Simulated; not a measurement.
# GaAs (element-swapped structure): how the settings move a single-point run

Question: which choices in the input matter for GaAs (element-swapped structure)?

Computed with an electronic-structure code (reference: DFT r2SCAN, plane waves, PAW, scalar-relativistic, no spin polarisation, unless a step's input says otherwise).

### 1 The structure to begin with

Symmetry: F-43m, No. 216, cubic system. Conventional cell: a = 5.666 Å, b = 5.666 Å, c = 5.666 Å, α = 90.00°, β = 90.00°, γ = 90.00°. Ga (site symmetry -43m) is surrounded by 4 As at 2.45 Å. Around As (site symmetry -43m) lie 4 Ga at 2.45 Å.

Coordinates:

```cif
data_structure
_symmetry_space_group_name_H-M 'P 1'
_symmetry_Int_Tables_number 1
_cell_length_a 4.0064
_cell_length_b 4.0064
_cell_length_c 4.0064
_cell_angle_alpha 60.000
_cell_angle_beta 60.000
_cell_angle_gamma 60.000
_cell_volume 45.47
loop_
_atom_site_label
_atom_site_type_symbol
_atom_site_fract_x
_atom_site_fract_y
_atom_site_fract_z
_atom_site_occupancy
Ga1 Ga 0.00000 0.00000 0.00000 1
As1 As 0.25000 0.25000 0.25000 1
```

### 2 The reference run

input.yaml reads:

```yaml
crystal:
  lattice:
    - [0.0, 2.83292, 2.83292]
    - [2.83292, 0.0, 2.83292]
    - [2.83292, 2.83292, 0.0]
  atoms:
    - { symbol: Ga, position: [0.0, 0.0, 0.0] }
    - { symbol: As, position: [0.25, 0.25, 0.25] }
  symmetry: { tolerance: 0.0003 }
kpoints:
  mp_grid: { grid: [6, 6, 6], shift: [0, 0, 0] }
magnetization:
  spin_polarized: false
scf:
  occupations: { method: fermi_dirac }
hamiltonian:
  pseudopotentials: { kind: paw }
  xc: r2scan
basis:
  ecutwfc: 500
output:
  forces: true
  stress: true
  eigenvalues: true
```

The run is started by

```bash
$ dft run input.yaml --threads 1 --pin off --max-ram 2560MiB --backend cpu --events-out ev --progress --plain --runs-dir out
```

### 3 Changed: pseudopotentials.source jth

input.yaml, as its differences from that of step 2:

```diff
@@ -16,3 +16,3 @@
 hamiltonian:
-  pseudopotentials: { kind: paw }
+  pseudopotentials: { kind: paw, source: jth }
   xc: r2scan
@@ -24 +24,5 @@
   eigenvalues: true
+  write_density: true
+  write_potential: true
+  elf: true
+  volumetric_format: npy
```

### 4 Variant: starting moments, spin_polarized true, occupations.method gaussian, occupations.width 0.001

input.yaml reads:

```yaml
crystal:
  lattice:
    - [0.0, 2.83292, 2.83292]
    - [2.83292, 0.0, 2.83292]
    - [2.83292, 2.83292, 0.0]
  atoms:
    - { symbol: Ga, position: [0.0, 0.0, 0.0], spin: 0.5 }
    - { symbol: As, position: [0.25, 0.25, 0.25], spin: -1.0 }
  symmetry: { tolerance: 0.0003 }
kpoints:
  mp_grid: { grid: [6, 6, 6], shift: [0, 0, 0] }
magnetization:
  spin_polarized: true
scf:
  occupations: { method: gaussian, width: 0.001 }
hamiltonian:
  pseudopotentials: { kind: paw }
  xc: r2scan
basis:
  ecutwfc: 500
output:
  forces: true
  stress: true
  eigenvalues: true
  write_density: true
  write_potential: true
  elf: true
  volumetric_format: npy
```

### 5 A further run, with the input changed

input.yaml, as its differences from that of step 2:

```diff
@@ -15,2 +15,4 @@
   occupations: { method: fermi_dirac }
+  convergence: { dr2_threshold: 0.0001 }
+  mixing: { algorithm: anderson, beta: 0.5 }
 hamiltonian:
```

### 7 Variant: mp_grid.grid [4, 4, 4]

input.yaml, as its differences from that of step 2:

```diff
@@ -10,3 +10,3 @@
 kpoints:
-  mp_grid: { grid: [6, 6, 6], shift: [0, 0, 0] }
+  mp_grid: { grid: [4, 4, 4], shift: [0, 0, 0] }
 magnetization:
```

(Steps that only read results are left out.)

**Question.** What will these runs give? Wanted: for each run, ending; energy change; pressure; gap; force.

The runs gave:

| run | ending | energy change | pressure (GPa) | gap (eV) | force (eV/Å) | cycles | time |
| --- | --- | --- | --- | --- | --- | --- | --- |
| reference | converged | 0 | 0.0 | 0.96 | 0.00 | 7 | 3.6 s |
| 1: pseudopotentials.source jth | converged | not comparable | 0.0 | 0.96 | 0.00 | 7 | 4 s |
| 2: starting moments, spin_polarized true, occupations.method gaussian, occupations.width 0.001 | converged | 0.0 meV/atom (σ→0) | 0.0 | 0.96 | 0.00 | 16 | 21 s |
| 3: dr2_threshold 0.0001, mixing.algorithm anderson, mixing.beta 0.5 | converged | 0.0 meV/atom | 0.0 | 0.96 | 0.00 | 4 | 3.2 s |
| 4: mp_grid.grid [4, 4, 4] | converged | +70.3 meV/atom | 0.3 | 0.96 | 0.00 | 7 | 2.4 s |

Times don't compare one to one where runs were asked for different outputs or read a saved state (see the inputs); cycles may leave out searches for a lower state.

Residual by cycle in the longest SCF loop of each run; runs are numbered as in the table. The quantity is the density residual dr2, in eV.

```csv
cycle,reference,run 1,run 2,run 3,run 4
1,0.0111,0.413,0.665,0.0111,0.0153
2,0.00144,0.0885,0.219,0.00144,0.00165
4,3.1e-5,9.2e-5,7.5e-4,4.1e-5,1.3e-4
5,1.3e-6,6.8e-6,1.3e-4,-,2.0e-6
6,2.0e-7,4.5e-7,3.0e-5,-,3.7e-7
8,-,-,4.1e-7,-,-
9,-,-,2.5e-8,-,-
11,-,-,8.0e-9,-,-
12,-,-,1.1e-8,-,-
13,-,-,1.6e-9,-,-
15,-,-,3.2e-11,-,-
16,-,-,2.5e-12,-,-
```

What this shows: Run 1 ran under the cutoff that the potentials recommend, as the log warns, so basis error is mixed into its values, and swamps them where the cutoff is far short.

The reference has limits of its own: the structure is made up and not relaxed.

The gaps are Kohn-Sham values of a semilocal functional, not quasiparticle or optical gaps. Such gaps usually fall short of the measured ones.

Run times: 5 timed runs behind this (inputs of 2 atoms) needed 2.4 to 21 s of wall time each (median 3.6 s), on one thread of Arm Neoverse V1. The hosts were shared, and the program was a development build.
